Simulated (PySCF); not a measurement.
# C5N5Ta (-2): ligand-field states

Wanted: ligand-field states for C5N5Ta (-2).

Programs: PySCF 2.14.0, with routines of our own; each step states its level. All values are computed. Atoms count from 0.

## 1. The system as given

11 atoms, charge -2, states of the metal's open shell are computed; geometry from: model geometry, bond lengths from ionic radii.

## 2. Ligand-field states: state-averaged CASSCF in water

Job settings and geometry (Å):

```
{"job": {"kind": "lf", "basis": {"metal": "x2c-TZVPall", "ligand": "x2c-SVPall"}, "nevpt": true, "solvent": "water"}, "charge": -2, "metal": "Ta", "open_shell": "d2"}
Ta     0.000000     0.000000     0.000000
C      0.000000     0.000000     2.060000
N      0.000000     0.000000     3.225000
C      2.028704     0.000000    -0.357715
N      3.176005     0.000000    -0.560015
C     -2.028704     0.000000    -0.357715
N     -3.176005     0.000000    -0.560015
C      0.000000     2.028704    -0.357715
N      0.000000     3.176005    -0.560015
C     -0.000000    -2.028704    -0.357715
N     -0.000000    -3.176005    -0.560015
```

Level: state-averaged CASSCF of the metal d shell, SC-NEVPT2 on the averaged canonical orbitals, state-interaction spin-orbit coupling.

Command:

```sh
$ OMP_NUM_THREADS=1 python lf_run.py task.json out
```

The driver reads the jobs from task.json and runs them one after another.

The log of the run:

```text
basis functions 221, electrons 140, active (2e, 5o)
stage 1: DIIS on the effective Fock matrix, level shift 0.30
cycle   1  E = -16058.2911115267  dE = -1.606e+04  max|g| = 2.786e+00
cycle   2  E = -16056.8510075711  dE =  1.440e+00  max|g| = 1.915e+00
cycle   3  E = -15979.5437533234  dE =  7.731e+01  max|g| = 2.380e+01
cycle   4  E = -16060.5252237304  dE = -8.098e+01  max|g| = 2.313e+00
cycle   5  E = -16062.4290106562  dE = -1.904e+00  max|g| = 6.319e-01
cycle   6  E = -16062.6142226516  dE = -1.852e-01  max|g| = 1.669e-01
cycle   7  E = -16062.6815501582  dE = -6.733e-02  max|g| = 9.655e-02
cycle   8  E = -16062.7083493524  dE = -2.680e-02  max|g| = 1.065e-01
cycle   9  E = -16062.7306975505  dE = -2.235e-02  max|g| = 1.133e-01
cycle  10  E = -16062.7633500633  dE = -3.265e-02  max|g| = 1.777e-01
cycle  11  E = -16062.8604032889  dE = -9.705e-02  max|g| = 4.048e-01
...
cycle  49  E = -16063.4625217946  dE = -1.009e-05  max|g| = 8.626e-04
cycle  50  E = -16063.4625348898  dE = -1.310e-05  max|g| = 5.868e-04
cycle  51  E = -16063.4625433557  dE = -8.466e-06  max|g| = 6.999e-04
cycle  52  E = -16063.4625486088  dE = -5.253e-06  max|g| = 5.008e-04
cycle  53  E = -16063.4625508697  dE = -2.261e-06  max|g| = 3.738e-04
cycle  54  E = -16063.4625516933  dE = -8.235e-07  max|g| = 1.567e-04
cycle  55  E = -16063.4625519997  dE = -3.064e-07  max|g| = 6.908e-05
cycle  56  E = -16063.4625520973  dE = -9.766e-08  max|g| = 4.805e-05
cycle  57  E = -16063.4625521210  dE = -2.367e-08  max|g| = 3.635e-05
cycle  58  E = -16063.4625521279  dE = -6.881e-09  max|g| = 1.646e-05
cycle  59  E = -16063.4625521303  dE = -2.396e-09  max|g| = 9.110e-06
converged average energy = -16063.4625521303

 mult deg   label        CASSCF/cm-1   NEVPT2/cm-1
   3   2   3E                  0.0           0.0
   3   1   3A2              2114.5        1860.7
   1   2   1E               5529.4        3905.7
   1   1   1A1              5656.4        3948.3
   1   1   1B2              7577.8        5808.9
   1   1   1B1              9026.7        7017.8
   1   1   1A1             15216.9       11110.2
   3   1   3B2             10320.2       11589.2
   1   1   1B2             13124.8       13592.6
   3   2   3E              11891.8       13758.0
   1   2   1E              17785.9       17539.5
   1   1   1A1             38686.5       33944.9
   3   1   3A2             41343.9       39995.5
   1   1   1A2             41669.6       40086.8
   3   2   3E              43052.2       41537.9
   1   2   1E              44268.7       41698.3
   3   1   3B1             58999.3       52384.8
   1   1   1B1             61838.8       52934.0
   1   1   1A1            111938.8       79068.7

spin-orbit levels / cm-1
      0.00  x1  3E 0.98
     19.43  x1  3E 0.98
    471.13  x2  3E 0.84 3A2 0.11 1E 0.05
    849.13  x1  3E 0.70 3A2 0.23 1A1 0.06
   1708.43  x1  3E 1.00
   2930.18  x2  3A2 0.83 3E 0.14
   2936.99  x1  3A2 0.70 3E 0.25 1A1 0.04
   5091.03  x2  1E 0.92 3A2 0.05
   5161.93  x1  1A1 0.93 3A2 0.03 3E 0.03
   6786.73  x1  1B2 0.97
   8018.43  x1  1B1 0.98
  12318.76  x1  1A1 0.88 3E 0.07
  12345.62  x1  3B2 0.93 3E 0.07
  12396.27  x2  3B2 0.94 3E 0.05
  13925.67  x1  3E 1.00
  14034.82  x1  1B2 0.74 3E 0.25
  14035.94  x1  3E 0.92 1A1 0.07
  14655.06  x2  3E 0.90 1E 0.05 3B2 0.04
  15753.18  x1  3E 0.93 3B2 0.07
  16070.70  x1  3E 0.74 1B2 0.25
  18737.16  x2  1E 0.94 3E 0.04
  34946.69  x1  1A1 1.00
  40619.45  x1  3A2 0.89 3E 0.11
  40627.55  x2  3A2 0.90 3E 0.06 1E 0.04
  40700.89  x1  1A2 0.89 3E 0.11
  41650.21  x1  3E 1.00
  41653.16  x1  3E 1.00
  41730.18  x2  3E 0.53 1E 0.47
  43572.77  x1  3E 0.89 3A2 0.11
  43582.62  x1  3E 0.89 1A2 0.11
```

It took 83 s on 1 thread of Arm Neoverse V1, shared host; peak memory 0.68 GiB.

Warnings kept with the result: an active orbital is not mainly the metal shell.

An active orbital is only 3 % metal, under the run's own bar for a metal shell, so levels, ζ, ground spin and magnetism of this run may not be those of the metal's shell and are not read here.

## 3. Ligand-field states: state-averaged CASSCF (apical angle at 90°) in water

Job settings and geometry (Å):

```
{"job": {"kind": "lf", "basis": {"metal": "x2c-TZVPall", "ligand": "x2c-SVPall"}, "nevpt": true, "solvent": "water", "reuse": true}, "charge": -2, "metal": "Ta", "open_shell": "d2"}
Ta     0.000000     0.000000     0.000000
C      0.000000     0.000000     2.060000
N      0.000000     0.000000     3.225000
C      2.060000     0.000000     0.000000
N      3.225000     0.000000     0.000000
C     -2.060000     0.000000     0.000000
N     -3.225000     0.000000     0.000000
C      0.000000     2.060000     0.000000
N      0.000000     3.225000     0.000000
C     -0.000000    -2.060000     0.000000
N     -0.000000    -3.225000     0.000000
```

Method: state-averaged CASSCF of the metal d shell, SC-NEVPT2 on the averaged canonical orbitals, state-interaction spin-orbit coupling.

The log of the run:

```text
basis functions 221, electrons 140, active (2e, 5o)
start from the orbitals of the previous structure
stage 1: DIIS on the effective Fock matrix, level shift 0.30
cycle   1  E = -16044.4756750349  dE = -1.604e+04  max|g| = 1.903e+02
cycle   2  E = -16060.4250974211  dE = -1.595e+01  max|g| = 9.954e-01
cycle   3  E = -16062.2073015214  dE = -1.782e+00  max|g| = 3.566e-01
cycle   4  E = -16062.4936204088  dE = -2.863e-01  max|g| = 1.360e-01
cycle   5  E = -16062.5894150699  dE = -9.579e-02  max|g| = 1.080e-01
cycle   6  E = -16062.6668479452  dE = -7.743e-02  max|g| = 1.444e-01
cycle   7  E = -16062.7450551104  dE = -7.821e-02  max|g| = 1.395e-01
cycle   8  E = -16062.7864260692  dE = -4.137e-02  max|g| = 2.067e-01
cycle   9  E = -16062.8105918009  dE = -2.417e-02  max|g| = 2.779e-01
cycle  10  E = -16062.8465192777  dE = -3.593e-02  max|g| = 2.454e-01
...
cycle  40  E = -16063.4459316149  dE = -9.117e-06  max|g| = 9.476e-04
cycle  41  E = -16063.4459348960  dE = -3.281e-06  max|g| = 3.337e-04
cycle  42  E = -16063.4459362707  dE = -1.375e-06  max|g| = 2.695e-04
cycle  43  E = -16063.4459373512  dE = -1.081e-06  max|g| = 3.309e-04
cycle  44  E = -16063.4459380808  dE = -7.295e-07  max|g| = 1.480e-04
cycle  45  E = -16063.4459382407  dE = -1.599e-07  max|g| = 5.594e-05
cycle  46  E = -16063.4459382836  dE = -4.296e-08  max|g| = 6.014e-05
cycle  47  E = -16063.4459382986  dE = -1.492e-08  max|g| = 3.228e-05
cycle  48  E = -16063.4459383063  dE = -7.747e-09  max|g| = 1.339e-05
cycle  49  E = -16063.4459383089  dE = -2.601e-09  max|g| = 1.301e-05
cycle  50  E = -16063.4459383099  dE = -9.568e-10  max|g| = 8.252e-06
converged average energy = -16063.4459383099

 mult deg   label        CASSCF/cm-1   NEVPT2/cm-1
   3   1   3A2                 0.0           0.0
   3   2   3E                -77.2         323.1
   1   1   1B2              5251.9        4179.4
   1   2   1E               5675.7        4495.3
   1   1   1B1              7045.6        5186.8
   1   1   1A1              6263.3        5322.7
   1   1   1A1             14412.7       10358.3
   3   1   3B2             10347.0       13451.3
   3   2   3E              11278.8       14410.7
   1   1   1B2             12853.4       14828.6
   1   2   1E              18225.6       19039.5
   1   1   1G              43394.3       38773.2
   3   2   3E              44498.1       43626.1
   3   1   3A2             45641.5       44061.7
   1   2   1E              46006.9       44189.7
   1   1   1A2             46041.6       44226.8
   3   1   3B1             63599.9       56711.1
   1   1   1D              67665.1       58073.5
   1   1   1A1            118276.8       80353.9

spin-orbit levels / cm-1
      0.00  x1  3A2 0.71 3E 0.26
     75.02  x2  3A2 0.57 3E 0.40 1E 0.03
    265.84  x1  3E 0.96 1B1 0.03
    280.47  x1  3E 0.95 1B2 0.05
   1788.92  x2  3E 0.58 3A2 0.42
   1917.22  x1  3E 1.00
   2211.67  x1  3E 0.70 3A2 0.26 1A1 0.04
   5158.08  x1  1B2 0.93 3E 0.05
   5539.28  x2  1E 0.96
   6201.14  x1  1B1 0.96 3E 0.03
   6397.77  x1  1A1 0.97
  11501.23  x1  1A1 0.91 3E 0.04
  14130.68  x1  3B2 0.84 3E 0.15
  14176.68  x2  3B2 0.82 3E 0.17
  14658.28  x1  3E 1.00
  14782.19  x1  3E 0.94 1A1 0.05
  15288.81  x1  1B2 0.65 3E 0.35
  15450.46  x2  3E 0.81 3B2 0.15 1E 0.04
  16457.73  x1  3E 0.84 3B2 0.15
  16697.58  x1  3E 0.64 1B2 0.35
  20212.22  x2  1E 0.95
  39818.67  x1  1G 0.99
  43766.64  x1  3E 0.99
  43769.12  x1  3E 0.99
  43942.50  x1  3E 0.75 1E 0.14 3A2 0.10
  43942.51  x1  3E 0.75 1E 0.14 3A2 0.10
  44158.51  x1  3A2 0.57 3E 0.43
  44253.21  x1  1A2 0.52 3E 0.48
  44354.94  x1  3A2 0.55 1E 0.45
  44354.98  x1  3A2 0.55 1E 0.45
```

It took 64 s on 1 thread of Arm Neoverse V1, shared host; peak memory 0.65 GiB.

Warnings kept with the result: an active orbital is not mainly the metal shell; spin Hamiltonian not valid, low-lying orbital states.

An active orbital is only 5 % metal, under the run's own bar for a metal shell, so levels, ζ, ground spin and magnetism of this run may not be those of the metal's shell and are not read here.

## 4. Ligand-field states: state-averaged CASSCF (apical angle at 95°) in water

Job settings and geometry (Å):

```
{"job": {"kind": "lf", "basis": {"metal": "x2c-TZVPall", "ligand": "x2c-SVPall"}, "nevpt": true, "solvent": "water", "reuse": true}, "charge": -2, "metal": "Ta", "open_shell": "d2"}
Ta     0.000000     0.000000     0.000000
C      0.000000     0.000000     2.060000
N      0.000000     0.000000     3.225000
C      2.052161     0.000000    -0.179541
N      3.212728     0.000000    -0.281077
C     -2.052161     0.000000    -0.179541
N     -3.212728     0.000000    -0.281077
C      0.000000     2.052161    -0.179541
N      0.000000     3.212728    -0.281077
C     -0.000000    -2.052161    -0.179541
N     -0.000000    -3.212728    -0.281077
```

Level: state-averaged CASSCF of the metal d shell, SC-NEVPT2 on the averaged canonical orbitals, state-interaction spin-orbit coupling.

The log of the run:

```text
basis functions 221, electrons 140, active (2e, 5o)
start from the orbitals of the previous structure
stage 1: DIIS on the effective Fock matrix, level shift 0.30
cycle   1  E = -16051.3146137151  dE = -1.605e+04  max|g| = 1.631e+02
cycle   2  E = -16060.8654855187  dE = -9.551e+00  max|g| = 9.607e-01
cycle   3  E = -16062.2574481254  dE = -1.392e+00  max|g| = 2.898e-01
cycle   4  E = -16062.5460640513  dE = -2.886e-01  max|g| = 2.334e-01
cycle   5  E = -16062.6841395144  dE = -1.381e-01  max|g| = 2.055e-01
cycle   6  E = -16062.7810388799  dE = -9.690e-02  max|g| = 1.645e-01
cycle   7  E = -16062.8428391068  dE = -6.180e-02  max|g| = 1.608e-01
cycle   8  E = -16062.8842255971  dE = -4.139e-02  max|g| = 1.263e-01
cycle   9  E = -16062.9083212643  dE = -2.410e-02  max|g| = 1.128e-01
cycle  10  E = -16062.9218155492  dE = -1.349e-02  max|g| = 8.656e-02
...
cycle  39  E = -16063.4543962006  dE = -9.076e-08  max|g| = 5.652e-05
cycle  40  E = -16063.4543962388  dE = -3.824e-08  max|g| = 3.612e-05
cycle  41  E = -16063.4543962515  dE = -1.275e-08  max|g| = 4.263e-05
cycle  42  E = -16063.4543962596  dE = -8.011e-09  max|g| = 4.041e-05
cycle  43  E = -16063.4543962680  dE = -8.415e-09  max|g| = 2.597e-05
cycle  44  E = -16063.4543962783  dE = -1.035e-08  max|g| = 3.198e-05
cycle  45  E = -16063.4543962862  dE = -7.907e-09  max|g| = 4.953e-05
cycle  46  E = -16063.4543962908  dE = -4.551e-09  max|g| = 1.944e-05
cycle  47  E = -16063.4543962931  dE = -2.292e-09  max|g| = 1.054e-05
cycle  48  E = -16063.4543962939  dE = -8.440e-10  max|g| = 1.160e-05
cycle  50  E = -16063.4543962942  dE = -2.601e-10  max|g| = 3.244e-06
converged average energy = -16063.4543962942

 mult deg   label        CASSCF/cm-1   NEVPT2/cm-1
   3   2   3E                  0.0           0.0
   3   1   3A2               792.4         393.7
   1   2   1E               5676.1        4057.6
   1   1   1B2              6281.1        4468.2
   1   1   1A1              6190.5        4783.9
   1   1   1B1              7754.1        5555.9
   1   1   1A1             14711.6       10281.4
   3   1   3B2             10916.7       12944.8
   3   2   3E              11859.0       14125.5
   1   1   1B2             13426.0       14622.7
   1   2   1E              18162.3       18291.6
   1   1   1A1             41927.3       37002.7
   3   1   3A2             44016.1       42202.7
   1   1   1A2             44372.0       42320.1
   3   2   3E              43738.6       42329.0
   1   2   1E              45055.7       42640.1
   3   1   3B1             62046.1       54832.3
   1   1   1B1             65248.3       55626.7
   1   1   1A1            115740.7       78253.7

spin-orbit levels / cm-1
      0.00  x1  3E 0.97
     17.50  x1  3E 0.96 1B2 0.03
    140.62  x2  3E 0.59 3A2 0.36 1E 0.04
    220.80  x1  3A2 0.56 3E 0.40 1A1 0.03
   1633.87  x1  3E 1.00
   1833.71  x2  3A2 0.62 3E 0.38
   2109.58  x1  3E 0.56 3A2 0.40 1A1 0.04
   5154.70  x2  1E 0.96
   5458.92  x1  1B2 0.95 3E 0.03
   5900.40  x1  1A1 0.96
   6576.91  x1  1B1 0.97
  11476.36  x1  1A1 0.92 3E 0.04
  13621.23  x1  3B2 0.87 3E 0.13
  13675.77  x2  3B2 0.86 3E 0.13
  14359.12  x1  3E 1.00
  14456.70  x1  3E 0.95 1A1 0.04
  14913.90  x1  1B2 0.59 3E 0.40
  15131.89  x2  3E 0.83 3B2 0.12 1E 0.05
  16163.03  x1  3E 0.86 3B2 0.13
  16560.91  x1  3E 0.59 1B2 0.41
  19477.73  x2  1E 0.95 3E 0.03
  38024.39  x1  1A1 1.00
  42485.91  x1  3E 1.00
  42489.55  x1  3E 1.00
  42519.41  x2  3E 0.52 3A2 0.47
  42531.84  x1  3A2 0.70 3E 0.30
  42614.55  x1  1A2 0.68 3E 0.32
  42691.73  x2  1E 0.57 3A2 0.27 3E 0.16
  44584.35  x1  3E 0.70 3A2 0.30
  44619.14  x1  3E 0.68 1A2 0.32
```

Wall time 62 s (1 thread of Arm Neoverse V1, shared host); peak memory 0.65 GiB.

Warnings kept with the result: an active orbital is not mainly the metal shell.

An active orbital is only 4 % metal, under the run's own bar for a metal shell, so levels, ζ, ground spin and magnetism of this run may not be those of the metal's shell and are not read here.

(Continued in part 2 of 2.)
